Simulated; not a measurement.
# H₅NOSn (built from SMILES [NH2][SnH2][OH]): a barrier at many levels of theory

How high is the barrier of this step (O2–H4 formed, Sn1–O2 loosened, N3–H4 broken), and how far do cheaper methods land from CCSD(T)?

Computed with an electronic-structure code, Gaussian basis. Level: single points in def2-TZVPP on PBE0-D4/def2-TZVP structures.

Levels: SPW92, PBE-D4, BLYP-D4, r2SCAN-D4, B97M-V, PBE0-D4, B3LYP-D4, r2SCAN0-D4, BHLYP-D4, CAM-B3LYP-D4, wB97X-V, wB97M-V, B2PLYP, PBE-QIDH, RPA on PBE, Hartree-Fock, MP2, CCSD, CCSD(T). The reference is CCSD(T) at the basis limit, from triple and quadruple zeta. Zero-point energies come from PBE0-D4 vibrations.

Correlated methods freeze the cores. Filled d shells of the heavier atoms are correlated. Core potentials replace the inner electrons past krypton, and spin-orbit coupling is left out. B3LYP uses VWN-RPA correlation. B2PLYP carries no dispersion term here.

42 further runs of the same task are left out: 42 set aside as unsound or not needed.

## Step 1: The three structures

Charge 0, multiplicity 1. The folders r, ts and p hold the start, the saddle and the end; their coordinates stand in the first inputs.

```
  pair  r (Å)  ts (Å)  p (Å)
 O2–H4  3.654   1.065  0.992
Sn1–O2  1.975   2.258  2.401
 N3–H4  1.011   1.628  2.043
```

## Step 2: SPW92/def2-TZVPP

Contents of r/in.yaml:

```yaml
crystal:
  periodic: [false, false, false]
  atoms:
    - {symbol: Sn, position_ang: [-0.046452, 0.434739, 0.574683]}
    - {symbol: O, position_ang: [1.763923, -0.351481, 0.643932]}
    - {symbol: N, position_ang: [-1.205605, -0.441205, -0.825743]}
    - {symbol: H, position_ang: [-0.966804, -0.205763, -1.779634]}
    - {symbol: H, position_ang: [0.077302, 2.083101, 0.151173]}
    - {symbol: H, position_ang: [-0.668202, 0.067955, 2.109032]}
    - {symbol: H, position_ang: [2.304805, -0.138719, -0.119416]}
    - {symbol: H, position_ang: [-1.258969, -1.448726, -0.754027]}
basis:
  gaussian: {orbitals: def2-TZVPP}
hamiltonian: {xc: lda}
```

Contents of ts/in.yaml:

```yaml
crystal:
  periodic: [false, false, false]
  atoms:
    - {symbol: Sn, position_ang: [-0.500237, 0.531307, 0.641887]}
    - {symbol: O, position_ang: [1.316372, -0.538688, -0.167543]}
    - {symbol: N, position_ang: [-1.047840, -0.318553, -1.017666]}
    - {symbol: H, position_ang: [0.520491, -0.722035, -0.851495]}
    - {symbol: H, position_ang: [0.154399, 2.109914, 0.593097]}
    - {symbol: H, position_ang: [-0.720031, 0.032248, 2.267946]}
    - {symbol: H, position_ang: [2.036355, -0.062325, -0.595978]}
    - {symbol: H, position_ang: [-1.759509, -1.031968, -0.870249]}
basis:
  gaussian: {orbitals: def2-TZVPP}
hamiltonian: {xc: lda}
```

Contents of p/in.yaml:

```yaml
crystal:
  periodic: [false, false, false]
  atoms:
    - {symbol: Sn, position_ang: [-0.591632, 0.533773, 0.625830]}
    - {symbol: O, position_ang: [1.394509, -0.554451, -0.172620]}
    - {symbol: N, position_ang: [-1.228711, -0.242756, -1.012131]}
    - {symbol: H, position_ang: [0.744535, -0.757529, -0.893354]}
    - {symbol: H, position_ang: [0.142372, 2.075690, 0.558349]}
    - {symbol: H, position_ang: [-0.728566, 0.021706, 2.257899]}
    - {symbol: H, position_ang: [2.120947, -0.053232, -0.559492]}
    - {symbol: H, position_ang: [-1.853454, -1.023301, -0.804481]}
basis:
  gaussian: {orbitals: def2-TZVPP}
hamiltonian: {xc: lda}
```

Each run has its own folder and the same command.

Run with:

```bash
$ dft run in.yaml --threads 4 --pin off --events-out ev --progress --plain --max-ram 9574MiB
```

After this run come: PBE-D4/def2-TZVPP; BLYP-D4/def2-TZVPP; r2SCAN-D4/def2-TZVPP; B97M-V/def2-TZVPP; PBE0-D4/def2-TZVPP; B3LYP-D4/def2-TZVPP; r2SCAN0-D4/def2-TZVPP; BHLYP-D4/def2-TZVPP; CAM-B3LYP-D4/def2-TZVPP; wB97X-V/def2-TZVPP; wB97M-V/def2-TZVPP; B2PLYP/def2-TZVPP; PBE-QIDH/def2-TZVPP; RPA on PBE/def2-TZVPP; CCSD(T)/def2-TZVPP; MP2/def2-QZVPP; SPW92/def2-SVP; PBE-D4/def2-SVP; PBE0-D4/def2-SVP; wB97M-V/def2-SVP; CCSD(T)/def2-SVP; Vibrations of the start structure; Vibrations of the end structure.

What does the calculation give? Wanted: barrier, CCSD(T)/CBS; reverse barrier, CCSD(T)/CBS; step energy, CCSD(T)/CBS; barrier with zero-point energy; step energy with zero-point energy; imaginary mode at the saddle; largest T1 diagnostic.

The runs gave:

| quantity | value |
| --- | --- |
| barrier, CCSD(T)/CBS | 213.5 kJ/mol |
| reverse barrier, CCSD(T)/CBS | 6.9 kJ/mol |
| step energy, CCSD(T)/CBS | +206.6 kJ/mol |
| barrier with zero-point energy | 205.5 kJ/mol |
| step energy with zero-point energy | +203.5 kJ/mol |
| imaginary mode at the saddle | 344i cm⁻¹ |
| largest T1 diagnostic | 0.021 |

In words: The functionals run from B2PLYP, off by -1.4 kJ/mol, to SPW92, off by -39.0 kJ/mol, against CCSD(T)/CBS. By rung, the mean size of the error is: LDA 39.0, GGA 24.9, meta-GGA 5.3, hybrid 9.0, range-separated hybrid 10.2, double hybrid 4.6 kJ/mol. PBE-D4 gives a barrier 27.0 kJ/mol too low, outside chemical accuracy (1 kcal/mol, 4.2 kJ/mol). The barrier rises with the share of exact exchange, from BLYP-D4 through B3LYP-D4 to BHLYP-D4 (-22.7, -3.3, +23.3 kJ/mol). Hartree-Fock, with no correlation, is off by +62.4 kJ/mol. Zero-point motion lowers the barrier by 8.0 kJ/mol.

Cost: 113 of the runs behind this (inputs of 3 to 8 atoms) took 0.1 to 47 s of wall time each (median 1.6 s), on 4 threads of Arm Neoverse V2. Among them: PBE-D4/def2-SVP (3 runs, 8 atoms), 0.4 to 0.45 s each; PBE-D4/def2-TZVPP (5 runs, 3 to 8 atoms), 0.15 to 1.1 s each; CAM-B3LYP-D4/def2-TZVPP (5 runs, 3 to 8 atoms), 0.2 to 1.8 s each; wB97M-V/def2-SVP (3 runs, 8 atoms), 2.8 to 3.1 s each; wB97M-V/def2-TZVPP (5 runs, 3 to 8 atoms), 0.35 to 4.9 s each; PBE0-D4/def2-TZVP vibrational analysis (5 runs, 3 to 8 atoms), 0.9 to 47 s each. This isn't a like-for-like benchmark. The hosts were shared with other jobs. The program was a development build.
